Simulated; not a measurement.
A first try at a short molecular-dynamics run of BBrH4OSi, SMILES [SiH3]OBBr, using the program, Python API.

Notebook, run cell by cell (the value of a cell's last expression is shown):

**Cell 1**
```python
import dft
import numpy as np
```

**Cell 2**
```python
GEOMETRY = """
Si    0.42470    1.01720   -0.15040
O     0.78270   -0.41460    0.62400
B    -0.40650   -1.28410    0.44060
Br   -0.35790   -2.58780   -1.05970
H     0.13180    0.81600   -1.61150
H     1.49530    2.02210   -0.03060
H    -0.79120    1.65900    0.46430
H    -1.18670   -1.28490    1.26740
"""
```

**Cell 3**
```python
system = dft.Crystal.molecule()
for line in GEOMETRY.strip().splitlines():
    symbol, *xyz = line.split()
    system = system.atom(symbol, [float(v) for v in xyz])
```

**Cell 4**
```python
model = system.calculation()
model = model.basis(gaussian="def2-SVP")
model = model.functional("pbe")
model = model.spin("collinear", total=1)
model = model.md("nvt_nose_hoover", timestep=0.25, steps=40, temperature=500, initial_velocities="maxwell_boltzmann", seed=31, thermostat_time=10)
frames = []
model.session().plan().execute(on_event=lambda e: frames.append(e["data"]) if e["event"] == "md_step" else None)
print("t (fs)   E_pot (eV)      E_kin (eV)   T (K)   d(0-1) (A)")
for f in frames[::2]:
    xyz = np.array(f["positions_ang"])
    print(f"{f['time_fs']:6.2f} {f['lagrangian_ev']:14.5f} {f['e_kin_ev']:10.5f} {f['temperature_k']:8.1f} {np.linalg.norm(xyz[0] - xyz[1]):9.4f}")
kept = np.array([f["conserved_ev"] for f in frames])
print(f"conserved energy moves by at most {1000 * np.ptp(kept):.3f} meV")
```
Output:
```text
Traceback (most recent call last):
  File "<cell 4>", line 7, in <module>
    model.session().plan().execute(on_event=lambda e: frames.append(e["data"]) if e["event"] == "md_step" else None)
    ~~~~~~~~~~~~~^^
  ...
dft.GaussianBasisError: a molecule whose nuclei and cores have a total charge of 66 cannot have a net charge of 0 together with 1 unpaired electrons
```

Find the fault and give the corrected session.

The fault: the count of unpaired electrons doesn't fit the count of electrons. The correction:

```diff
--- before
+++ after
@@
 model = model.functional("pbe")
-model = model.spin("collinear", total=1)
 model = model.md("nvt_nose_hoover", timestep=0.25, steps=40, temperature=500, initial_velocities="maxwell_boltzmann", seed=31, thermostat_time=10)
```

Run as a notebook:

(earlier cells as before)

**Cell 4**
```python
model = system.calculation()
model = model.basis(gaussian="def2-SVP")
model = model.functional("pbe")
model = model.md("nvt_nose_hoover", timestep=0.25, steps=40, temperature=500, initial_velocities="maxwell_boltzmann", seed=31, thermostat_time=10)
frames = []
model.session().plan().execute(on_event=lambda e: frames.append(e["data"]) if e["event"] == "md_step" else None)
print("t (fs)   E_pot (eV)      E_kin (eV)   T (K)   d(0-1) (A)")
for f in frames[::2]:
    xyz = np.array(f["positions_ang"])
    print(f"{f['time_fs']:6.2f} {f['lagrangian_ev']:14.5f} {f['e_kin_ev']:10.5f} {f['temperature_k']:8.1f} {np.linalg.norm(xyz[0] - xyz[1]):9.4f}")
kept = np.array([f["conserved_ev"] for f in frames])
print(f"conserved energy moves by at most {1000 * np.ptp(kept):.3f} meV")
```
Output:
```text
t (fs)   E_pot (eV)      E_kin (eV)   T (K)   d(0-1) (A)
  0.00   -80683.19548    0.38778    500.0    1.6667
  0.50   -80683.21079    0.40298    519.6    1.6661
  1.00   -80683.23074    0.42273    545.1    1.6659
  1.50   -80683.24881    0.44044    567.9    1.6660
  2.00   -80683.26026    0.45125    581.8    1.6665
  2.50   -80683.26325    0.45327    584.4    1.6673
  3.00   -80683.25864    0.44734    576.8    1.6685
  3.50   -80683.24908    0.43612    562.3    1.6700
  4.00   -80683.23781    0.42294    545.3    1.6719
  4.50   -80683.22790    0.41093    529.8    1.6740
  5.00   -80683.22169    0.40248    519.0    1.6765
  5.50   -80683.22060    0.39904    514.5    1.6793
  6.00   -80683.22510    0.40104    517.1    1.6823
  6.50   -80683.23477    0.40801    526.1    1.6855
  7.00   -80683.24842    0.41868    539.8    1.6889
  7.50   -80683.26419    0.43109    555.8    1.6924
  8.00   -80683.27978    0.44281    571.0    1.6961
  8.50   -80683.29266    0.45123    581.8    1.6997
  9.00   -80683.30050    0.45397    585.3    1.7034
  9.50   -80683.30172    0.44944    579.5    1.7069
 10.00   -80683.29617    0.43760    564.2    1.7104
conserved energy moves by at most 0.301 meV
```

Total energies depend on the basis set; only differences at equal settings carry meaning. The trajectory is only some femtoseconds long, so its temperature is not equilibrated; where the script doesn't relax first, it starts from a rough generated geometry. The temperature counts the internal degrees of freedom alone. The whole script took 2.1 min on 1 thread of Arm Neoverse V2 (shared host), peak memory 0.2 GiB.

(Lines on the test bed's own set-up are left out of the output.)
